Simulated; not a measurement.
# Cd3Pd: structure types compared

Aim: relax 2 candidate structures of Cd3Pd by the same steps and rank them by energy.

Method: DFT PBE, scalar-relativistic, plane waves, PAW.

### 1 Starting point

The structure is cubic, space group Fm-3m (No. 225). Conventional cell: a = 6.837 Å, b = 6.837 Å, c = 6.837 Å, α = 90.00°, β = 90.00°, γ = 90.00°. Cd (site symmetry m-3m) has 8 Cd at 2.96 Å as nearest neighbours. Cd (site symmetry -43m) has 4 Cd at 2.96 Å and 4 Pd at 2.96 Å as nearest neighbours. Pd (site symmetry m-3m) has 8 Cd at 2.96 Å as nearest neighbours.

As a file:

```cif
data_structure
_symmetry_space_group_name_H-M 'P 1'
_symmetry_Int_Tables_number 1
_cell_length_a 4.8348
_cell_length_b 4.8348
_cell_length_c 4.8348
_cell_angle_alpha 60.000
_cell_angle_beta 60.000
_cell_angle_gamma 60.000
_cell_volume 79.91
loop_
_atom_site_label
_atom_site_type_symbol
_atom_site_fract_x
_atom_site_fract_y
_atom_site_fract_z
_atom_site_occupancy
Cd1 Cd 0.50000 0.50000 0.50000 1
Cd2 Cd 0.25000 0.25000 0.25000 1
Cd3 Cd 0.75000 0.75000 0.75000 1
Pd1 Pd 0.00000 0.00000 0.00000 1
```

This is candidate A: BiF3 (D0_3) type (Fm-3m, No. 225).

### 2 A first look at the start (candidate A)

Input file input.yaml:

```yaml
crystal:
  lattice:
    - [0.0, 3.4186932954, 3.4186932954]
    - [3.4186932954, 0.0, 3.4186932954]
    - [3.4186932954, 3.4186932954, 0.0]
  atoms:
    - { symbol: Cd, position: [0.5, 0.5, 0.5] }
    - { symbol: Cd, position: [0.25, 0.25, 0.25] }
    - { symbol: Cd, position: [0.75, 0.75, 0.75] }
    - { symbol: Pd, position: [0.0, 0.0, 0.0] }
basis:
  ecutwfc: 420
kpoints:
  mp_grid: { grid: [4, 4, 4] }
hamiltonian:
  xc: pbe
scf:
  occupations: { method: gaussian, width: 0.1 }
  lower_state_search: "off"
output:
  forces: true
  stress: true
  eigenvalues: true
```

Launch:

```
$ dft run input.yaml --threads 1 --pin off --max-ram 2560MiB --backend cpu --events-out ev --progress --plain --runs-dir out
```

The program printed, cut to the lines that bear on the results:

```text
[...]
SCF converged after 6 iterations
Free energy (F): -31736.922992 eV
[...]
E sigma→0 (E₀):  -31736.913891 eV
Entropy (-TS):   -0.018202 eV (-4.551 meV/atom)
Fermi energy:    15.421480 eV
[...]
--- Forces (eV/Å), atoms counted from 1 ---
  atom   1  Cd     0.00000000    -0.00000000    -0.00000000
  atom   2  Cd     0.00000000    -0.00000000    -0.00000000
  atom   3  Cd     0.00000000     0.00000000     0.00000000
  atom   4  Pd    -0.00000000     0.00000000    -0.00000000
[...]
--- Stress (GPa, compression-positive) ---
       -2.852563      -0.000000      -0.000000
        0.000000      -2.852563      -0.000000
        0.000000      -0.000000      -2.852563
  P = ⅓ Tr σ = -2.8526 GPa (-28.526 kbar)
--- Band table (eV; the first three rows and the last of 8) ---
[...]
```

It took 0.89 s on 1 thread of Intel Xeon 6975P-C (Granite Rapids), shared host; peak memory 0.38 GiB.

From the probe: pressure -2.9 GPa, largest force 0.00 eV/Å, gap on this mesh none (metal). By this gap the next run takes a mesh of 12×12×12.

### 3 Full relaxation (candidate A)

input.yaml, as its differences from that of step 2:

```diff
@@ -13,3 +13,3 @@
 kpoints:
-  mp_grid: { grid: [4, 4, 4] }
+  mp_grid: { grid: [12, 12, 12] }
 hamiltonian:
@@ -18,3 +18,2 @@
   occupations: { method: gaussian, width: 0.1 }
-  lower_state_search: "off"
 output:
@@ -23 +22,6 @@
   eigenvalues: true
+relax:
+  adjacent_minimum: "off"
+  f_tol: 0.01
+  max_steps: 80
+  cell: { stress_tol: 0.05 }
```

Launch:

```
$ dft run input.yaml --threads 1 --pin off --max-ram 2560MiB --backend cpu --events-out ev --progress --plain --runs-dir out
```

The program printed:

```text
Warning: RAYON_NUM_THREADS=1 ignored (pool sized by the plan → 1); use --threads N
Engine: dft, x86_64-unknown-linux-gnu
Pseudopotentials: kind: paw
Pseudopotential: Cd, paw, valence charge 20, recommended cutoff 420 eV (normal), Cd.paw
Pseudopotential: Pd, paw, valence charge 18, recommended cutoff 420 eV (normal), Pd.paw
Functional definition: PBE
  parameter kappa = 0.804
  parameter beta = 0.06672455060314922
  exchange = pbe_x(kappa = kappa, mu = beta*pi^2/3)
  correlation = pbe_c(beta = beta)
Crystal: 4 atoms, lattice volume = 79.912 Å³
Basis set: ecut = 420 eV, 1471 PW (Γ), exchange–correlation on 72×72×72 points (8 copies of the dense FFT grid, shifted against one another)
Bands: 47, of which v1, the nominal top of the filled ones, is band 39 counted from 1 (38 counted from 0)
Symmetry: 48 space group operations
Space group: Fm-3m (ITA 225), of the structure as read, at distance tolerance 4.3e-5 Å
k-points: 72 of 1728
Non-local potential: Cd, projectors of the file, l = 0: 3, l = 1: 2, l = 2: 2, l = 3: 1
Non-local potential: Pd, projectors of the file, l = 0: 2, l = 1: 2, l = 2: 2, l = 3: 1
PAW form: soft (Blöchl's): semilocal exchange-correlation on the pseudo side does not see the compensation charge
PAW one-centre angular grid: Cd, 590 points (default); XC on 64 Gauss nodes
PAW one-centre angular grid: Pd, 590 points (default); XC on 64 Gauss nodes
Initial density: superposition of atomic densities (neutral atoms: chi_scale 0, normalization atom), corrected by the library's trained network
Initial wavefunctions: pseudopotential atomic-orbital guess
Functional: x = pbe(κ = 0.804, μ = 0.2195149727645171), c = pbe(β = 0.06672455060314922)
SCF iter   1: F=—  HF=-31736.948141 eV  |F-HF|=—  |Δ(HF+E_count)|=         —  Δρ=1.92e-3  dr2=4.71e-3  ethr=1.77e-3  ⟨swp⟩=5.9  Hψ=11697  notcnv=0  defer=42
preconditioner: auto → Kerker (q_TF=auto, 2.717 Å⁻¹)  [metal: Δε(μ)=0.016 eV  Ē_g=11.990 eV  σ=0.100 eV  W_gap=0.09  n_scr=26 (ndim 8)  ℏωp=28.2 eV  f_vac=0.000  D(μ)=1.16/eV (n_scr^D=8)]
SCF iter   2: F=—  HF=-31736.948432 eV  |F-HF|=—  |Δ(HF+E_count)|=   2.91e-4  Δρ=9.86e-4  dr2=9.62e-4  ethr=6.04e-6  ⟨swp⟩=2.4  Hψ=5510  notcnv=0  defer=56
SCF iter   3: F=—  HF=-31736.948339 eV  |F-HF|=—  |Δ(HF+E_count)|=   9.34e-5  Δρ=5.03e-4  dr2=3.53e-4  ethr=1.23e-6  ⟨swp⟩=2.1  Hψ=3716  notcnv=0  defer=56
SCF iter   4: F=—  HF=-31736.948282 eV  |F-HF|=—  |Δ(HF+E_count)|=   5.70e-5  Δρ=1.26e-4  dr2=1.70e-5  ethr=4.53e-7  ⟨swp⟩=2.1  Hψ=3886  notcnv=0  defer=56
SCF iter   5: F=—  HF=-31736.948293 eV  |F-HF|=—  |Δ(HF+E_count)|=   1.12e-5  Δρ=5.40e-5  dr2=2.06e-6  ethr=2.18e-8  ⟨swp⟩=2.1  Hψ=4404  notcnv=0  defer=56
SCF iter   6: F=—  HF=-31736.948293 eV  |F-HF|=—  |Δ(HF+E_count)|=   1.41e-8  Δρ=1.30e-5  dr2=1.15e-7  ethr=2.65e-9  ⟨swp⟩=2.0  Hψ=5239  notcnv=0  defer=56
SCF iter   7: F=-31736.948293 eV  HF=-31736.948293 eV  |F-HF|=4.45e-9  |Δ(HF+E_count)|=   2.70e-9  Δρ=3.35e-6  dr2=8.58e-9  ethr=1.28e-10  ⟨swp⟩=8.0  Hψ=12658  notcnv=0
SCF 1 converged in 7 iterations: F = -31736.948293 eV  dr2 = 8.58e-9
relax step   1: F+E_penalty+E_count = -31736.94829278 eV  Δ(F+E_penalty+E_count) = +0.000e0 eV  max|allowed force component| = 2.313e-18 eV/Å  Δτ_max = 0.0000 Å  P = -2.643 GPa  Ω = 79.912 Å³  (7 SCF iters, dr2 threshold 1.00e-7 eV, accepted)
Crystal: 4 atoms, lattice volume = 75.061 Å³
Basis set: ecut = 420 eV, 1459 PW (Γ), exchange–correlation on 72×72×72 points (8 copies of the dense FFT grid, shifted against one another)
Initial density: handed on by an earlier stage of this run
Initial wavefunctions: those handed on with the density
iter 1 solved again at ethr=1.30e-4 eV; its pass at ethr=3.10e-3 eV (dr2=1.01e-1 eV) is discarded
SCF iter   1: F=—  HF=-31736.978441 eV  |F-HF|=—  |Δ(HF+E_count)|=         —  Δρ=8.73e-3  dr2=1.02e-1  ethr=1.30e-4  ⟨swp⟩=1.3  Hψ=14432  notcnv=0
preconditioner: auto → Kerker (q_TF=auto, 2.746 Å⁻¹)  [metal: Δε(μ)=0.079 eV  Ē_g=12.371 eV  σ=0.100 eV  W_gap=0.42  n_scr=26 (ndim 8)  ℏωp=29.1 eV  f_vac=0.000  D(μ)=1.13/eV (n_scr^D=8)]
SCF iter   2: F=—  HF=-31736.961428 eV  |F-HF|=—  |Δ(HF+E_count)|=   1.70e-2  Δρ=3.11e-3  dr2=4.32e-3  ethr=1.30e-4  ⟨swp⟩=2.0  Hψ=4036  notcnv=0
SCF iter   3: F=—  HF=-31736.960738 eV  |F-HF|=—  |Δ(HF+E_count)|=   6.90e-4  Δρ=1.55e-3  dr2=1.84e-3  ethr=5.54e-6  ⟨swp⟩=2.0  Hψ=5602  notcnv=0  defer=1
SCF iter   4: F=—  HF=-31736.960324 eV  |F-HF|=—  |Δ(HF+E_count)|=   4.14e-4  Δρ=2.35e-4  dr2=4.48e-5  ethr=2.35e-6  ⟨swp⟩=2.3  Hψ=5251  notcnv=0  defer=1
SCF iter   5: F=—  HF=-31736.960324 eV  |F-HF|=—  |Δ(HF+E_count)|=   5.18e-7  Δρ=9.39e-5  dr2=5.48e-6  ethr=5.74e-8  ⟨swp⟩=2.3  Hψ=5279  notcnv=0  defer=1
SCF iter   6: F=—  HF=-31736.960324 eV  |F-HF|=—  |Δ(HF+E_count)|=   1.41e-7  Δρ=2.50e-5  dr2=5.06e-7  ethr=7.02e-9  ⟨swp⟩=2.2  Hψ=4984  notcnv=0  defer=1
SCF iter   7: F=-31736.960324 eV  HF=-31736.960324 eV  |F-HF|=1.33e-9  |Δ(HF+E_count)|=   2.59e-8  Δρ=5.11e-6  dr2=1.63e-8  ethr=5.13e-10  ⟨swp⟩=6.7  Hψ=11593  notcnv=0
SCF 2 converged in 7 iterations: F = -31736.960324 eV  dr2 = 1.63e-8
relax step   2: F+E_penalty+E_count = -31736.96032448 eV  Δ(F+E_penalty+E_count) = -1.203e-2 eV  max|allowed force component| = 2.111e-17 eV/Å  Δτ_max = 0.0000 Å  P = +2.329 GPa  Ω = 75.061 Å³  energy of the carried Pulay correction = +2.025e-3 eV  (7 SCF iters, dr2 threshold 4.00e-7 eV, accepted)
Crystal: 4 atoms, lattice volume = 77.257 Å³
iter 1 solved again at ethr=2.77e-5 eV; its pass at ethr=3.10e-3 eV (dr2=2.16e-2 eV) is discarded
SCF iter   1: F=—  HF=-31736.977567 eV  |F-HF|=—  |Δ(HF+E_count)|=         —  Δρ=3.96e-3  dr2=2.19e-2  ethr=2.77e-5  ⟨swp⟩=1.7  Hψ=14114  notcnv=0
preconditioner: auto → Kerker (q_TF=auto, 2.733 Å⁻¹)  [metal: Δε(μ)=0.034 eV  Ē_g=12.210 eV  σ=0.100 eV  W_gap=0.19  n_scr=26 (ndim 8)  ℏωp=28.7 eV  f_vac=0.000  D(μ)=1.12/eV (n_scr^D=8)]
SCF iter   2: F=—  HF=-31736.973843 eV  |F-HF|=—  |Δ(HF+E_count)|=   3.72e-3  Δρ=1.44e-3  dr2=1.02e-3  ethr=2.77e-5  ⟨swp⟩=2.0  Hψ=3787  notcnv=0
SCF iter   3: F=—  HF=-31736.973672 eV  |F-HF|=—  |Δ(HF+E_count)|=   1.71e-4  Δρ=7.22e-4  dr2=4.41e-4  ethr=1.31e-6  ⟨swp⟩=2.2  Hψ=5155  notcnv=0
SCF iter   4: F=—  HF=-31736.973567 eV  |F-HF|=—  |Δ(HF+E_count)|=   1.05e-4  Δρ=1.16e-4  dr2=9.32e-6  ethr=5.65e-7  ⟨swp⟩=2.0  Hψ=5243  notcnv=0
SCF iter   5: F=—  HF=-31736.973573 eV  |F-HF|=—  |Δ(HF+E_count)|=   5.24e-6  Δρ=4.53e-5  dr2=1.37e-6  ethr=1.19e-8  ⟨swp⟩=2.8  Hψ=5906  notcnv=0
SCF iter   6: F=-31736.973573 eV  HF=-31736.973573 eV  |F-HF|=5.98e-8  |Δ(HF+E_count)|=   5.04e-8  Δρ=1.26e-5  dr2=1.51e-7  ethr=5.13e-10  ⟨swp⟩=5.4  Hψ=12222  notcnv=0
SCF 3 converged in 6 iterations: F = -31736.973573 eV  dr2 = 1.51e-7
relax step   3: F+E_penalty+E_count = -31736.97357260 eV  Δ(F+E_penalty+E_count) = -1.325e-2 eV  max|allowed force component| = 1.995e-17 eV/Å  Δτ_max = 0.0000 Å  P = -0.182 GPa  Ω = 77.257 Å³  energy of the carried Pulay correction = +1.093e-3 eV  (6 SCF iters, dr2 threshold 4.00e-7 eV, accepted)
Crystal: 4 atoms, lattice volume = 77.094 Å³
iter 1 solved again at ethr=1.36e-7 eV; its pass at ethr=3.10e-3 eV (dr2=1.06e-4 eV) is discarded
SCF iter   1: F=—  HF=-31736.973756 eV  |F-HF|=—  |Δ(HF+E_count)|=         —  Δρ=2.90e-4  dr2=1.15e-4  ethr=1.36e-7  ⟨swp⟩=2.0  Hψ=13538  notcnv=0
preconditioner: auto → Kerker (q_TF=auto, 2.734 Å⁻¹)  [metal: Δε(μ)=0.052 eV  Ē_g=12.211 eV  σ=0.100 eV  W_gap=0.29  n_scr=26 (ndim 8)  ℏωp=28.7 eV  f_vac=0.000  D(μ)=1.13/eV (n_scr^D=8)]
SCF iter   2: F=—  HF=-31736.973747 eV  |F-HF|=—  |Δ(HF+E_count)|=   9.11e-6  Δρ=1.09e-4  dr2=5.04e-6  ethr=1.36e-7  ⟨swp⟩=2.0  Hψ=3806  notcnv=0
SCF iter   3: F=—  HF=-31736.973740 eV  |F-HF|=—  |Δ(HF+E_count)|=   7.52e-6  Δρ=5.28e-5  dr2=2.17e-6  ethr=6.46e-9  ⟨swp⟩=2.0  Hψ=5189  notcnv=0
SCF iter   4: F=-31736.973739 eV  HF=-31736.973739 eV  |F-HF|=1.39e-9  |Δ(HF+E_count)|=   4.12e-7  Δρ=8.89e-6  dr2=4.09e-8  ethr=1.06e-10  ⟨swp⟩=3.4  Hψ=14612  notcnv=0
SCF 4 converged in 4 iterations: F = -31736.973739 eV  dr2 = 4.09e-8
relax step   4: F+E_penalty+E_count = -31736.97373942 eV  Δ(F+E_penalty+E_count) = -1.668e-4 eV  max|allowed force component| = 1.561e-17 eV/Å  Δτ_max = 0.0000 Å  P = -0.011 GPa  Ω = 77.094 Å³  energy of the carried Pulay correction = +1.161e-3 eV  (4 SCF iters, dr2 threshold 8.25e-8 eV, accepted)
Basis set: ecut = 420 eV, 1459 PW (Γ), exchange–correlation on 64×64×64 points (8 copies of the dense FFT grid, shifted against one another)
Initial wavefunctions: pseudopotential atomic-orbital guess (no wavefunctions were taken with the density)
iter 1 solved again at ethr=7.98e-9 eV; its pass at ethr=3.10e-3 eV (dr2=6.22e-6 eV) is discarded
SCF iter   1: F=—  HF=-31736.972486 eV  |F-HF|=—  |Δ(HF+E_count)|=         —  Δρ=1.07e-4  dr2=1.58e-6  ethr=7.98e-9  ⟨swp⟩=3.9  Hψ=20491  notcnv=0
preconditioner: auto → Kerker (q_TF=auto, 2.734 Å⁻¹)  [metal: Δε(μ)=0.051 eV  Ē_g=12.212 eV  σ=0.100 eV  W_gap=0.28  n_scr=26 (ndim 8)  ℏωp=28.7 eV  f_vac=0.000  D(μ)=1.13/eV (n_scr^D=8)]
SCF iter   2: F=—  HF=-31736.972481 eV  |F-HF|=—  |Δ(HF+E_count)|=   5.01e-6  Δρ=5.19e-5  dr2=4.41e-7  ethr=2.03e-9  ⟨swp⟩=2.0  Hψ=5812  notcnv=0
SCF iter   3: F=—  HF=-31736.972481 eV  |F-HF|=—  |Δ(HF+E_count)|=   2.56e-7  Δρ=1.49e-5  dr2=5.86e-8  ethr=5.65e-10  ⟨swp⟩=2.8  Hψ=5121  notcnv=0
SCF iter   4: F=—  HF=-31736.972481 eV  |F-HF|=—  |Δ(HF+E_count)|=   1.37e-8  Δρ=4.12e-6  dr2=1.15e-8  ethr=7.52e-11  ⟨swp⟩=2.4  Hψ=5605  notcnv=0
SCF iter   5: F=—  HF=-31736.972481 eV  |F-HF|=—  |Δ(HF+E_count)|=   1.15e-9  Δρ=1.09e-6  dr2=5.39e-10  ethr=1.47e-11  ⟨swp⟩=2.0  Hψ=3831  notcnv=0
SCF iter   6: F=—  HF=-31736.972481 eV  |F-HF|=—  |Δ(HF+E_count)|=  2.55e-10  Δρ=2.24e-7  dr2=6.02e-11  ethr=1.00e-12  ⟨swp⟩=2.0  Hψ=4629  notcnv=0
SCF iter   7: F=-31736.972481 eV  HF=-31736.972481 eV  |F-HF|=1.09e-11  |Δ(HF+E_count)|=    0.00e0  Δρ=4.62e-8  dr2=1.36e-12  ethr=1.00e-12  ⟨swp⟩=4.0  Hψ=9564  notcnv=0
SCF 5 converged in 7 iterations: F = -31736.972481 eV  dr2 = 1.36e-12
relax step   5: F+E_penalty+E_count = -31736.97248116 eV  Δ(F+E_penalty+E_count) = +1.258e-3 eV  max|allowed force component| = 1.503e-17 eV/Å  Δτ_max = 0.0000 Å  P = -0.002 GPa  Ω = 77.094 Å³  stress off target by 2.36e-3 GPa  SCF on the basis re-selected at this cell (its energy is not comparable with the rows above)  (7 SCF iters)
basis re-selected at this cell: Δ(F+E_penalty+E_count) = +1.258e-3 eV, ΔP = +0.009 GPa vs the last step (what re-selecting the basis moved, of the pressure what is left beyond the Pulay correction that the steps carried, after the strain that the cell walked since its last selection, with what the two solves' SCF thresholds leave and, on support functions, any second-order correction that the steps lacked; it is no measure of the basis error at this ecutwfc). The dense FFT grid was sized anew with the basis: this SCF ran on 32×32×32 points, the steps before it on 36×36×36, so part of this shift can come from that change (see relax.cell in the input reference). This SCF's stress stands 2.36e-3 GPa from its target on what of the cell is left free (relax.cell.stress_tol is 5.00e-2 GPa) and its largest allowed force component is 1.50e-17 eV/Å (relax.f_tol is 1.00e-2 eV/Å): within both
SCF converged after 7 iterations
Free energy (F): -31736.972481 eV
Harris-Foulkes:  -31736.972481 eV  (|F-HF|=1.09e-11)
Internal energy: -31736.966842 eV  (E = F + TS)
E sigma→0 (E₀):  -31736.969662 eV
Entropy (-TS):   -0.005639 eV (-1.410 meV/atom)
Fermi energy:    16.107749 eV
--- Per-component energies (eV) ---
  E_band       = -1294.326216
  E_kinetic    = 2028.931789
  E_local      = -10332.883748  (includes V_loc(G=0)·N_el)
  E_nonlocal   = 314.754259
  E_hartree    = 4759.375549
  E_xc         = -700.491228
  E_vxc        = -878.757719  (∫ρ·V_xc dr)
  E_paw        = -15997.168029  (= ΣΔE_a)
  E_vpaw       = -1945.122174  (= ΣTr[D̂ρ^β])
  E_aug_tail   = 0.000264  (compensation charges beyond the density's cutoff)
  E_ewald      = -11809.485698
  E_smearing   = -0.005639  (= −TS)
  E_closure    = -0.000000  (closes the sum)
  Σ components = -31736.972481   (vs F -31736.972481, Δ=0.00e0)
--- Forces (eV/Å), atoms counted from 1 ---
  atom   1  Cd     0.00000000    -0.00000000    -0.00000000
  atom   2  Cd     0.00000000     0.00000000     0.00000000
  atom   3  Cd    -0.00000000    -0.00000000    -0.00000000
  atom   4  Pd     0.00000000     0.00000000     0.00000000
  max |Σ_I F_I| component: 3.47e-18 eV/Å
--- Stress (GPa, compression-positive) ---
       -0.002362       0.000000       0.000000
        0.000000      -0.002362       0.000000
        0.000000       0.000000      -0.002362
  P = ⅓ Tr σ = -0.0024 GPa (-0.024 kbar)
--- Band table (eV; the first three rows and the last of 72) ---
  k-point 0: bands = ["-86.9997", "-86.7454", "-86.7448", "-67.9371", "-48.0514", "-48.0514", "-48.0514", "-47.7995", "-47.7995", "-47.7995", "-47.7927", "-47.7927", "-47.7927", "-33.6918", "-33.6918", "-33.6918", "6.4599", "6.4599", "6.7534", "6.7534", "6.7534", "6.9938", "6.9938", "6.9938", "7.3674", "7.6205", "7.6205", "7.7353", "7.7353", "7.7353", "7.8062", "7.8062", "13.2792", "13.2792", "13.2792", "13.9323", "13.9323", "18.2502", "19.4965", "19.4965", "19.4965", "19.5168", "20.2864", "20.2864", "20.2864", "21.1963", "21.1963"]
  k-point 1: bands = ["-86.9997", "-86.7454", "-86.7448", "-67.9371", "-48.0514", "-48.0514", "-48.0513", "-47.7993", "-47.7993", "-47.7993", "-47.7930", "-47.7928", "-47.7928", "-33.6918", "-33.6918", "-33.6918", "6.4783", "6.4783", "6.7181", "6.7365", "6.7365", "7.0131", "7.0131", "7.0368", "7.4498", "7.6163", "7.6163", "7.7110", "7.7110", "7.7159", "7.8178", "7.8178", "13.1966", "13.2901", "13.2901", "13.9108", "13.9108", "17.9432", "18.5097", "19.2727", "19.2727", "19.9022", "20.4225", "20.4225", "20.6570", "21.2857", "21.2857"]
  k-point 2: bands = ["-86.9997", "-86.7454", "-86.7448", "-67.9371", "-48.0515", "-48.0515", "-48.0513", "-47.7990", "-47.7990", "-47.7987", "-47.7936", "-47.7931", "-47.7931", "-33.6918", "-33.6918", "-33.6918", "6.5310", "6.5310", "6.6581", "6.6991", "6.6991", "7.0585", "7.0585", "7.1158", "7.5931", "7.5931", "7.6401", "7.6690", "7.6690", "7.7208", "7.8328", "7.8328", "12.9533", "13.3138", "13.3138", "13.8594", "13.8594", "16.7112", "18.3163", "18.9475", "18.9475", "20.0415", "20.2844", "20.2844", "20.7906", "21.8087", "21.8087"]
  k-point 71: bands = ["-86.9997", "-86.7451", "-86.7451", "-67.9371", "-48.0522", "-48.0512", "-48.0512", "-47.8002", "-47.7981", "-47.7957", "-47.7957", "-47.7933", "-47.7933", "-33.6919", "-33.6919", "-33.6918", "6.5532", "6.5532", "6.6148", "6.6863", "6.8337", "7.1499", "7.1499", "7.2454", "7.3895", "7.4845", "7.4845", "7.4936", "7.7354", "7.7354", "7.9723", "11.5455", "11.9410", "11.9410", "12.7127", "13.8432", "14.0522", "14.0522", "14.2197", "14.6001", "20.6553", "20.6553", "20.6825", "21.2557", "25.9542", "26.5598", "26.5598"]
--- Relaxed structure (4 steps of the walk, 4 accepted, 1 SCFs on fresh bases) ---
  F+E_penalty+E_count = -31736.97248116 eV   max|allowed force component| = 1.503e-17 eV/Å   (the final SCF, on the basis selected at the relaxed cell)
  cell:  # Å, volume = 77.0941 Å³
    - [1.019074406579118e-33, 3.378031164038972, 3.378031164038972]
    - [3.378031164038972, 2.7706085428869772e-34, 3.378031164038972]
    - [3.378031164038972, 3.378031164038972, -1.0509204817847156e-34]
  atoms:
    - { symbol: Cd, position: [0.5, 0.5, 0.5] }
    - { symbol: Cd, position: [0.25, 0.25, 0.25] }
    - { symbol: Cd, position: [0.75, 0.75, 0.75] }
    - { symbol: Pd, position: [3.3258774211285775e-34, -1.9585793122555435e-34, -3.032556498124208e-34] }
```

It took 30 s on 1 thread of Intel Xeon 6975P-C (Granite Rapids), shared host; peak memory 0.54 GiB.

Relaxation path:

```
step  energy from step 1 (eV/cell)  largest force component (eV/Å)  pressure (GPa)  volume (Å³)
   1                        0.0000                          0.0000           -2.64        79.91
   2                       -0.0120                          0.0000            2.33        75.06
   3                       -0.0253                          0.0000           -0.18        77.26
   4                       -0.0254                          0.0000           -0.01        77.09
   5                       -0.0242                          0.0000            0.00        77.09
```

Step 1 is the start. Step 5 repeats the geometry before it on a plane-wave basis chosen anew for that cell, so its energy need not be comparable with the rows above.

Lengths and angles in the start's conventional setting:

|  | before | after | change |
| --- | --- | --- | --- |
| a (Å) | 6.837 | 6.756 | -1.2 % |
| b (Å) | 6.837 | 6.756 | -1.2 % |
| c (Å) | 6.837 | 6.756 | -1.2 % |
| volume (Å³/atom) | 19.98 | 19.27 | -3.5 % |
| shortest distance (Å) | 2.961 | 2.925 | -1.2 % |
| space group (0.01 Å) | Fm-3m | Fm-3m | same |

The run keeps the 48 symmetry operations of the start, so it could not have lowered the symmetry.

### 4 Changed: n_extra_bands 32

Input file input.yaml:

```yaml
crystal:
  lattice:
    - [0.0, 3.378031164, 3.378031164]
    - [3.378031164, 0.0, 3.378031164]
    - [3.378031164, 3.378031164, 0.0]
  atoms:
    - { symbol: Cd, position: [0.5, 0.5, 0.5] }
    - { symbol: Cd, position: [0.25, 0.25, 0.25] }
    - { symbol: Cd, position: [0.75, 0.75, 0.75] }
    - { symbol: Pd, position: [0.0, 0.0, 0.0] }
basis:
  ecutwfc: 420
kpoints:
  mp_grid: { grid: [12, 12, 12] }
hamiltonian:
  xc: pbe
scf:
  occupations: { method: gaussian, width: 0.1 }
  n_extra_bands: 32
output:
  forces: true
  eigenvalues: true
  stress: true
```

Launch:

```
$ dft run input.yaml --threads 1 --pin off --max-ram 2560MiB --backend cpu --events-out ev --progress --plain --runs-dir out
```

The program printed, cut to the lines that bear on the results:

```text
Warning: RAYON_NUM_THREADS=1 ignored (pool sized by the plan → 1); use --threads N
scf.n_extra_bands = 32 over 39 filled bands (N_el = 78.0): the run solves 71 bands
[...]
[... 4 set-up lines as earlier in the session ...]
[...]
Crystal: 4 atoms, lattice volume = 77.094 Å³
[...]
--- Forces (eV/Å), atoms counted from 1 ---
  atom   1  Cd     0.00000000    -0.00000000     0.00000000
  atom   2  Cd     0.00000000     0.00000000     0.00000000
  atom   3  Cd    -0.00000000    -0.00000000     0.00000000
  atom   4  Pd    -0.00000000     0.00000000     0.00000000
[...]
--- Stress (GPa, compression-positive) ---
       -0.002307      -0.000000      -0.000000
       -0.000000      -0.002307       0.000000
        0.000000       0.000000      -0.002307
  P = ⅓ Tr σ = -0.0023 GPa (-0.023 kbar)
--- Band table (eV; the first three rows and the last of 72) ---
[...]
```

Run time: 6.9 s. Hardware: 1 thread of Intel Xeon 6975P-C (Granite Rapids), shared host; peak memory 0.59 GiB.

```tsv
run	ending	energy change	pressure (GPa)	gap (eV)	force (eV/Å)	cycles	time
step 3	converged	0	0.0	0.00	0.00	-	30 s
variant	converged	0.0 meV/atom	0.0	0.00	0.00	6	6.9 s
```

With the changed band count the energy agrees within 0.5 meV/atom.

### 5 Candidate B: A15 type (Pm-3n, No. 223)

It takes space group Pm-3n (No. 223, cubic). Conventional cell: a = 5.339 Å, b = 5.339 Å, c = 5.339 Å, α = 90.00°, β = 90.00°, γ = 90.00°. Cd (site symmetry -4m2) has 2 Cd at 2.67 Å and 4 Pd at 2.98 Å as nearest neighbours. Pd (site symmetry m-3) is surrounded by 12 Cd at 2.98 Å.

```
CELL_PARAMETERS angstrom
5.33943 0.00000 0.00000
0.00000 5.33943 0.00000
0.00000 0.00000 5.33943
ATOMIC_POSITIONS crystal
Cd 0.00000 0.50000 0.25000
Cd 0.00000 0.50000 0.75000
Cd 0.25000 0.00000 0.50000
Cd 0.75000 0.00000 0.50000
Cd 0.50000 0.75000 0.00000
Cd 0.50000 0.25000 0.00000
Pd 0.00000 0.00000 0.00000
Pd 0.50000 0.50000 0.50000
```

(Part 1 of 4 ends here.)
